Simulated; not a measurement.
# ZnCd3O4: properties of a relaxed candidate

This session takes a relaxed cell of ZnCd3O4 and sets out to see how the gap depends on the functional.

Method: DFT PBE, scalar-relativistic, plane waves, PAW, unless a step names another level.

### 1 The starting structure

The structure is cubic, space group P-43m (No. 215). The conventional cell has a = 4.999 Å, b = 4.999 Å, c = 4.999 Å, α = 90.00°, β = 90.00°, γ = 90.00°. Zn (site symmetry -43m) has 4 O at 2.01 Å as nearest neighbours. Around Cd (site symmetry -42m) lie 4 O at 2.22 Å. O (site symmetry 3m) has 1 Zn at 2.01 Å and 3 Cd at 2.22 Å as nearest neighbours.

As a file:

```
CELL_PARAMETERS angstrom
4.99873 0.00000 0.00000
0.00000 4.99873 0.00000
0.00000 0.00000 4.99873
ATOMIC_POSITIONS crystal
Zn 0.00000 0.00000 0.00000
Cd 0.00000 0.50000 0.50000
Cd 0.50000 0.00000 0.50000
Cd 0.50000 0.50000 0.00000
O 0.76782 0.76782 0.23218
O 0.76782 0.23218 0.76782
O 0.23218 0.76782 0.76782
O 0.23218 0.23218 0.23218
```

The cell was relaxed beforehand at this level, from a generated guess; it needn't be the stable form of this composition. At a tolerance of 0.05 Å it has space group P-43m (No. 215); it has 15.61 Å³/atom, an uncorrected energy of -1.09 eV/atom over the elements and, on its mesh, gap none (metal).

### 2 The same geometry with r2SCAN

File input.yaml:

```yaml
crystal:
  lattice:
    - [4.9987277107, 0.0, 0.0]
    - [0.0, 4.9987277107, 0.0]
    - [0.0, 0.0, 4.9987277107]
  atoms:
    - { symbol: Zn, position: [0.0, 0.0, 0.0] }
    - { symbol: Cd, position: [0.0, 0.5, 0.5] }
    - { symbol: Cd, position: [0.5, 0.0, 0.5] }
    - { symbol: Cd, position: [0.5, 0.5, 0.0] }
    - { symbol: O, position: [0.76782371, 0.76782371, 0.23217629] }
    - { symbol: O, position: [0.76782371, 0.23217629, 0.76782371] }
    - { symbol: O, position: [0.23217629, 0.76782371, 0.76782371] }
    - { symbol: O, position: [0.23217629, 0.23217629, 0.23217629] }
basis:
  ecutwfc: 500
kpoints:
  mp_grid: { grid: [8, 8, 8] }
  band_path:
    path:
      - [[0.0, 0.0, 0.0], [0.0, 0.5, 0.0], [0.5, 0.5, 0.0], [0.0, 0.0, 0.0], [0.5, 0.5, 0.5], [0.0, 0.5, 0.0]]
      - [[0.5, 0.5, 0.5], [0.5, 0.5, 0.0]]
    npoints: 14
hamiltonian:
  xc: r2scan
scf:
  occupations: { method: gaussian, width: 0.1 }
  n_extra_bands: 20
output:
  forces: true
  stress: true
  eigenvalues: true
  populations: true
  dos: { projected: true, de: 0.02, nscf_kmesh: { grid: [10, 10, 10] } }
  bader: true
  write_density: true
  write_potential: true
  elf: true
  volumetric_format: npy
```

On the command line:

```console
$ dft run input.yaml --threads 1 --pin off --max-ram 2560MiB --backend cpu --events-out ev --progress --plain --runs-dir out
```

The program printed:

```text
Warning: RAYON_NUM_THREADS=1 ignored (pool sized by the plan → 1); use --threads N
scf.n_extra_bands = 20 over 48 filled bands (N_el = 96.0): the run solves 68 bands
Engine: dft, x86_64-unknown-linux-gnu
Pseudopotentials: kind: paw
Pseudopotential: Zn, paw, valence charge 12, recommended cutoff 500 eV (meta_gga), Zn.paw
Pseudopotential: Cd, paw, valence charge 20, recommended cutoff 500 eV (meta_gga), Cd.paw
Pseudopotential: O, paw, valence charge 6, recommended cutoff 500 eV (meta_gga), O.paw
Functional definition: r2SCAN
  parameter k0 = 0.174
  parameter k1 = 0.065
  parameter a1 = 4.9479
  exchange = r2scan_x(k0 = k0, k1 = k1, a1 = a1)
  correlation = r2scan_c
Crystal: 8 atoms, lattice volume = 124.905 Å³
Basis set: ecut = 500 eV, 3191 PW (Γ), exchange–correlation on 160×160×160 points (64 copies of the dense FFT grid, shifted against one another)
Bands: 68, of which v1, the nominal top of the filled ones, is band 48 counted from 1 (47 counted from 0)
Symmetry: 24 space group operations
Space group: P-43m (ITA 215), of the structure as read, at distance tolerance 5.0e-5 Å
k-points: 35 of 512 (time reversal used)
Non-local potential: Zn, projectors of the file, l = 0: 2, l = 1: 2, l = 2: 3, l = 3: 1
Non-local potential: Cd, projectors of the file, l = 0: 3, l = 1: 2, l = 2: 2, l = 3: 1
Non-local potential: O, projectors of the file, l = 0: 2, l = 1: 2, l = 2: 1
PAW form: soft (Blöchl's): semilocal exchange-correlation on the pseudo side does not see the compensation charge
PAW frozen core: Zn, regenerated for the run's functional (the file was generated under x = pbe(κ = 0.804, μ = 0.2195149727645171), c = pbe(β = 0.06672455060314922))
PAW frozen core: Cd, regenerated for the run's functional (the file was generated under x = pbe(κ = 0.804, μ = 0.2195149727645171), c = pbe(β = 0.06672455060314922))
PAW frozen core: O, regenerated for the run's functional (the file was generated under x = pbe(κ = 0.804, μ = 0.2195149727645171), c = pbe(β = 0.06672455060314922))
PAW one-centre angular grid: Zn, 590 points (default); XC on 261 of its mesh's 2673 points in the sphere
PAW one-centre angular grid: Cd, 590 points (default); XC on 160 Gauss nodes
PAW one-centre angular grid: O, 302 points (default); XC on 160 Gauss nodes
Initial density: superposition of atomic densities (neutral atoms: chi_scale 0, normalization atom), corrected by the library's trained network
Initial wavefunctions: pseudopotential atomic-orbital guess
Functional: x = r2scan, c = r2scan; τ floored in thin density (d = 2e-4 eV/Å³)
SCF iter   1: F=—  HF=-30404.157797 eV  |F-HF|=—  |Δ(HF+E_count)|=         —  Δρ=1.28e-2  dr2=1.53e-1  dr2_τ=2.04e-1  ethr=1.77e-3  ⟨swp⟩=5.2  Hψ=8565  notcnv=0  defer=302
preconditioner: auto → Resta (q_TF=auto, 2.611 Å⁻¹)  ε∞=3.9  [insulator: Δε(μ)=0.352 eV  Ē_g=16.670 eV  σ=0.100 eV  W_gap=0.98  n_scr=32 (ndim 8)  ℏωp=28.2 eV  f_vac=0.109  D(μ)=0.01/eV (n_scr^D=0)  ε∞_Penn≈3.9]
SCF iter   2: F=—  HF=-30404.218509 eV  |F-HF|=—  |Δ(HF+E_count)|=   6.07e-2  Δρ=4.95e-3  dr2=1.62e-2  dr2_τ=4.07e-3  ethr=1.59e-4  ⟨swp⟩=2.1  Hψ=4206  notcnv=0  defer=512
SCF iter   3: F=—  HF=-30404.217993 eV  |F-HF|=—  |Δ(HF+E_count)|=   5.16e-4  Δρ=3.24e-3  dr2=7.34e-3  dr2_τ=6.37e-4  ethr=1.68e-5  ⟨swp⟩=2.0  Hψ=2474  notcnv=0  defer=512
SCF iter   4: F=—  HF=-30404.217425 eV  |F-HF|=—  |Δ(HF+E_count)|=   5.68e-4  Δρ=6.26e-4  dr2=5.16e-4  dr2_τ=9.09e-5  ethr=7.65e-6  ⟨swp⟩=2.0  Hψ=2453  notcnv=0  defer=512
SCF iter   5: F=—  HF=-30404.217371 eV  |F-HF|=—  |Δ(HF+E_count)|=   5.40e-5  Δρ=2.81e-4  dr2=6.74e-5  dr2_τ=6.91e-6  ethr=5.38e-7  ⟨swp⟩=2.0  Hψ=3904  notcnv=0  defer=512
SCF iter   6: F=—  HF=-30404.217430 eV  |F-HF|=—  |Δ(HF+E_count)|=   5.86e-5  Δρ=1.13e-4  dr2=1.91e-5  dr2_τ=1.29e-6  ethr=7.02e-8  ⟨swp⟩=2.2  Hψ=3328  notcnv=0  defer=512
SCF iter   7: F=—  HF=-30404.217426 eV  |F-HF|=—  |Δ(HF+E_count)|=   3.37e-6  Δρ=2.38e-5  dr2=6.17e-7  dr2_τ=2.92e-8  ethr=1.99e-8  ⟨swp⟩=2.9  Hψ=3191  notcnv=0  defer=512
SCF iter   8: F=—  HF=-30404.217427 eV  |F-HF|=—  |Δ(HF+E_count)|=   3.35e-7  Δρ=1.44e-5  dr2=2.58e-7  dr2_τ=1.32e-8  ethr=1.04e-10  ⟨swp⟩=15.6  Hψ=19561  notcnv=0
SCF iter   9: F=-30404.217427 eV  HF=-30404.217427 eV  |F-HF|=1.36e-9  |Δ(HF+E_count)|=   2.34e-8  Δρ=2.30e-6  dr2=5.75e-9  dr2_τ=1.62e-9  ethr=1.04e-10  ⟨swp⟩=6.0  Hψ=13481  notcnv=0
SCF 1 converged in 9 iterations: F = -30404.217427 eV  dr2 = 5.75e-9
NSCF: frozen V_eff on 86 k-points
NSCF: frozen V_eff on 56 k-points
SCF converged after 9 iterations
Free energy (F): -30404.217427 eV
Harris-Foulkes:  -30404.217427 eV  (|F-HF|=1.36e-9)
Internal energy: -30404.217197 eV  (E = F + TS)
E sigma→0 (E₀):  -30404.217312 eV
Entropy (-TS):   -0.000229 eV (-0.029 meV/atom)
Fermi energy:    7.923160 eV
--- Per-component energies (eV) ---
  E_band       = -1436.306232
  E_kinetic    = 2343.949126
  E_local      = -13107.532922  (includes V_loc(G=0)·N_el)
  E_nonlocal   = 922.470384
  E_hartree    = 5892.560394
  E_xc         = -917.776984
  E_vxc        = -1206.976356  (∫ρ·V_xc dr)
  E_paw        = -14816.027085  (= ΣΔE_a)
  E_vpaw       = -2254.851817  (= ΣTr[D̂ρ^β])
  E_aug_tail   = 0.003917  (compensation charges beyond the density's cutoff)
  E_vtau       = 81.513411  (kinetic-family band-sum trace: ∫τ·v_τ [+ j·A + Jᵃ·Aᵃ] dr)
  E_ewald      = -10719.859332
  E_core_change = -2.004694  (= ΣΔE_core)
  E_smearing   = -0.000229  (= −TS)
  E_closure    = 0.000000  (closes the sum)
  Σ components = -30404.217427   (vs F -30404.217427, Δ=0.00e0)
--- Forces (eV/Å), atoms counted from 1 ---
  atom   1  Zn    -0.00000000     0.00000000     0.00000000
  atom   2  Cd     0.00000000     0.00000000    -0.00000000
  atom   3  Cd    -0.00000000    -0.00000000     0.00000000
  atom   4  Cd    -0.00000000     0.00000000    -0.00000000
  atom   5  O      0.01394303     0.01394303    -0.01394303
  atom   6  O      0.01394303    -0.01394303     0.01394303
  atom   7  O     -0.01394303     0.01394303     0.01394303
  atom   8  O     -0.01394303    -0.01394303    -0.01394303
  max |Σ_I F_I| component: 6.94e-17 eV/Å
--- Stress (GPa, compression-positive) ---
       -4.101080       0.000000       0.000000
       -0.000000      -4.101080      -0.000000
       -0.000000      -0.000000      -4.101080
  P = ⅓ Tr σ = -4.1011 GPa (-41.011 kbar)
--- Band table (eV; the first three rows and the last of 35) ---
  k-point 0: bands = ["-95.2068", "-95.2064", "-95.2064", "-55.4382", "-55.4382", "-55.4382", "-55.3673", "-55.3673", "-55.3673", "-55.3667", "-55.3667", "-55.3667", "-10.0990", "-9.6596", "-9.6596", "-9.6596", "0.6037", "0.6741", "0.6741", "0.6741", "0.8447", "0.8447", "1.3080", "1.3080", "1.3080", "1.3491", "1.3491", "1.3491", "1.3899", "1.3899", "1.5922", "3.2288", "3.2288", "3.2288", "3.2908", "3.2908", "4.1144", "5.1221", "5.1221", "5.9835", "5.9835", "5.9835", "6.0436", "6.0436", "6.0436", "7.7801", "7.7801", "7.7801", "7.9830", "13.1750", "13.1750", "13.1750", "15.5462", "15.5462", "16.7539", "17.8369", "19.1668", "19.1668", "20.3721", "20.3721", "20.3721", "20.8793", "20.8793", "20.8793", "21.4786", "21.4786", "21.4786", "26.0205"]
  k-point 1: bands = ["-95.2067", "-95.2064", "-95.2064", "-55.4382", "-55.4382", "-55.4382", "-55.3674", "-55.3673", "-55.3673", "-55.3668", "-55.3668", "-55.3667", "-10.0831", "-9.6745", "-9.6597", "-9.6597", "0.5906", "0.6908", "0.6908", "0.7090", "0.8241", "0.8691", "1.2572", "1.2572", "1.3028", "1.3437", "1.3781", "1.3781", "1.3885", "1.3948", "1.5795", "3.1360", "3.2395", "3.2395", "3.2982", "3.3243", "4.1668", "5.0898", "5.1576", "5.9038", "5.9038", "5.9896", "6.0381", "6.1259", "6.1259", "7.2781", "7.7292", "7.7292", "8.5674", "12.9575", "13.3599", "13.3599", "15.5339", "15.7210", "16.7839", "17.7837", "18.9659", "19.1201", "20.1567", "20.1567", "20.4491", "20.7043", "20.7043", "21.3417", "21.3761", "21.3761", "21.4821", "25.0327"]
  k-point 2: bands = ["-95.2067", "-95.2064", "-95.2064", "-55.4382", "-55.4382", "-55.4382", "-55.3674", "-55.3673", "-55.3673", "-55.3668", "-55.3668", "-55.3667", "-10.0388", "-9.7165", "-9.6600", "-9.6600", "0.5719", "0.7397", "0.7397", "0.7670", "0.7940", "0.9338", "1.1672", "1.1672", "1.2978", "1.3289", "1.3718", "1.4065", "1.4065", "1.4073", "1.5445", "3.0228", "3.2707", "3.2707", "3.3138", "3.3175", "4.2510", "5.0094", "5.2944", "5.7266", "5.7266", "6.0026", "6.0261", "6.3380", "6.3380", "6.7671", "7.5765", "7.5765", "9.3125", "12.4227", "13.8582", "13.8582", "15.5052", "16.0777", "16.9079", "17.6792", "18.6657", "19.1596", "19.3926", "19.3926", "20.0344", "20.5072", "20.5072", "21.2099", "21.2099", "22.2063", "22.3831", "23.3772"]
  k-point 34: bands = ["-95.2065", "-95.2065", "-95.2065", "-55.4421", "-55.4362", "-55.4362", "-55.3691", "-55.3691", "-55.3691", "-55.3651", "-55.3651", "-55.3651", "-9.8397", "-9.7375", "-9.7375", "-9.7375", "0.7879", "0.7879", "0.7879", "0.8866", "0.8866", "0.9161", "0.9161", "0.9161", "1.4338", "1.4338", "1.4338", "1.5306", "1.5306", "1.5306", "1.7033", "3.1977", "3.1977", "3.1977", "3.2751", "3.5030", "3.5030", "3.7891", "3.7891", "3.7891", "7.0443", "7.0443", "7.0443", "7.0904", "7.0904", "7.0904", "7.3448", "7.3448", "12.2290", "12.6131", "12.6131", "12.6131", "15.0563", "15.0563", "15.0563", "15.2748", "20.2568", "20.2568", "20.5010", "20.5010", "20.5010", "21.2454", "21.2454", "21.2454", "22.6896", "23.6026", "23.6026", "23.6026"]
--- Löwdin populations: 8 sites ---
  site symbol       q [e]
     0     Zn     10.5455
     1     Cd     18.5922
     2     Cd     18.5922
     3     Cd     18.5922
     4      O      7.2325
     5      O      7.2325
     6      O      7.2325
     7      O      7.2325
  spilling = 0.007790 (of n_electrons = 96.000000)
--- Bader charges: 8 sites ---
  site symbol  charge [e]  shift [e]
     0     Zn      1.2785     0.0102
     1     Cd      1.1916     0.0014
     2     Cd      1.1917     0.0014
     3     Cd      1.1916     0.0014
     4      O     -1.2134     0.0015
     5      O     -1.2134     0.0015
     6      O     -1.2134     0.0015
     7      O     -1.2134     0.0015
  estimated error of the sums over rays = 2.8e-4 e
```

It took 8.3 min on 1 thread of Intel Xeon at 2.50GHz (Skylake/Cascade Lake), shared host; peak memory 0.98 GiB.

By site:

| atom | Löwdin electrons | Bader charge (e) | Bader volume (Å³) |
| --- | --- | --- | --- |
| Zn1 | 10.55 | +1.28 | 11.6 |
| Cd2 | 18.59 | +1.19 | 17.9 |
| Cd3 | 18.59 | +1.19 | 17.9 |
| Cd4 | 18.59 | +1.19 | 17.9 |
| O5 | 7.23 | -1.21 | 14.9 |
| O6 | 7.23 | -1.21 | 14.9 |
| O7 | 7.23 | -1.21 | 14.9 |
| O8 | 7.23 | -1.21 | 14.9 |

The Löwdin counts miss 0.75 of the 96 electrons, which the atomic orbitals do not span, so they are no charges.

bands.tsv at the labelled points (eV, zero at the valence-band top; the bands nearest the gap):

```tsv
point	band 45	band 46	band 47	band 48	band 49	band 50	band 51	band 52
Γ	-1.74	0.00	0.00	0.00	0.20	5.39	5.39	5.39
X	-0.92	-0.92	-0.65	-0.65	3.01	3.29	7.04	7.04
M	-0.77	-0.68	-0.68	-0.40	4.25	4.91	4.91	5.88
Γ	-1.74	0.00	0.00	0.00	0.20	5.39	5.39	5.39
R	-0.69	-0.69	-0.43	-0.43	4.45	4.83	4.83	4.83
X	-0.92	-0.92	-0.65	-0.65	3.01	3.29	7.04	7.04
R	-0.69	-0.69	-0.43	-0.43	4.45	4.83	4.83	4.83
M	-0.77	-0.68	-0.68	-0.40	4.25	4.91	4.91	5.88
```

Highest filled and lowest empty level along the path:

```
distance (1/Å)  highest filled (eV)  lowest empty (eV)
          0.00                 0.00               0.20
          0.18                -0.07               0.89
          0.36                -0.27               1.76
          0.54                -0.56               2.67
          0.72                -0.65               3.05
          0.90                -0.58               3.31
          1.08                -0.42               3.80
          1.26                -0.40               4.25
          1.51                -0.29               3.22
          1.76                -0.10               1.84
          2.02                -0.01               0.65
          2.30                -0.03               0.77
          2.61                -0.22               2.22
          2.92                -0.46               3.70
          3.23                -0.43               4.45
          3.49                -0.49               4.06
          3.74                -0.59               3.50
          4.00                -0.65               3.08
          4.17                -0.43               4.43
          4.35                -0.42               4.29
          4.53                -0.41               4.25
          4.71                -0.40               4.25
```

Counts of states by energy window (eV from the valence-band top), total and by projection:

```
from  to  total  Zn 3d  Cd 5s  Cd 4d  O 2p
  -7  -6  25.39   0.22   0.10  23.52  1.39
  -6  -5   0.00   0.00   0.00   0.00  0.00
  -5  -4  10.21   7.90   0.21   0.51  1.48
  -4  -3   4.25   0.36   0.50   0.27  2.75
  -3  -2   4.11   0.42   0.42   0.32  2.70
  -2  -1   8.83   0.60   0.20   0.61  7.00
  -1   0   6.60   0.42   0.03   0.51  5.46
   0   1   0.03   0.00   0.01   0.00  0.01
   1   2   0.25   0.00   0.11   0.00  0.08
   2   3   0.66   0.00   0.33   0.00  0.20
   3   4   1.12   0.00   0.59   0.00  0.28
   4   5   1.66   0.00   0.83   0.00  0.33
   5   6   2.24   0.00   0.85   0.01  0.31
```

A further 37 or so states lie below the table's range.

Density in a lattice plane of the grid's cell (edges 5.00 and 5.00 Å, at 0.000 of the third edge), which holds Zn and Cd.

Ten even steps from ' ' (0.02 e/Å³) to '@' (46.44 e/Å³):
```
++--..                                      ..--
..                                              
                                                
                                                
                                                
                                                
                                                
                      ......                    
                    ::--==--::                  
                  ..::==++==::..                
                    ::--==--::                  
                      ......                    
                                                
                                                
                                                
                                                
                                                
..                                              
++--..                                      ..--
@@**..                                      ..**
```
Columns run along the first of these edges and rows up along the second, over one cell in 24 and 20 even steps from the bottom left corner. Atoms in the plane (fractional): Zn at (0.00, 0.00), Cd at (0.50, 0.50).

ELF in the same plane.

Values, 12 rows by 12 columns:
```
0.01 0.06 0.13 0.11 0.08 0.03 0.02 0.03 0.08 0.11 0.13 0.06
0.14 0.13 0.15 0.27 0.19 0.07 0.04 0.07 0.19 0.27 0.15 0.13
0.08 0.11 0.27 0.34 0.17 0.09 0.11 0.09 0.17 0.34 0.27 0.11
0.03 0.08 0.19 0.17 0.12 0.26 0.35 0.26 0.12 0.17 0.19 0.08
0.01 0.03 0.07 0.09 0.26 0.52 0.66 0.52 0.26 0.09 0.07 0.03
0.01 0.02 0.04 0.11 0.35 0.66 0.89 0.66 0.35 0.11 0.04 0.02
0.01 0.03 0.07 0.09 0.26 0.52 0.66 0.52 0.26 0.09 0.07 0.03
0.03 0.08 0.19 0.17 0.12 0.26 0.35 0.26 0.12 0.17 0.19 0.08
0.08 0.11 0.27 0.34 0.17 0.09 0.11 0.09 0.17 0.34 0.27 0.11
0.14 0.13 0.15 0.27 0.19 0.07 0.04 0.07 0.19 0.27 0.15 0.13
0.01 0.06 0.13 0.11 0.08 0.03 0.02 0.03 0.08 0.11 0.13 0.06
0.00 0.01 0.14 0.08 0.03 0.01 0.01 0.01 0.03 0.08 0.14 0.01
```
Columns run along the first of these edges and rows up along the second, over one cell in 12 and 12 even steps from the bottom left corner. Atoms in the plane (fractional): Zn at (0.00, 0.00), Cd at (0.50, 0.50).

Both are smooth fields of the valence electrons: close to the nuclei they are not physical.

Maxima of ELF outside the ion cores: 0.83 in the shell around O, 0.6 Å from O.

[end of part 1 of 2]
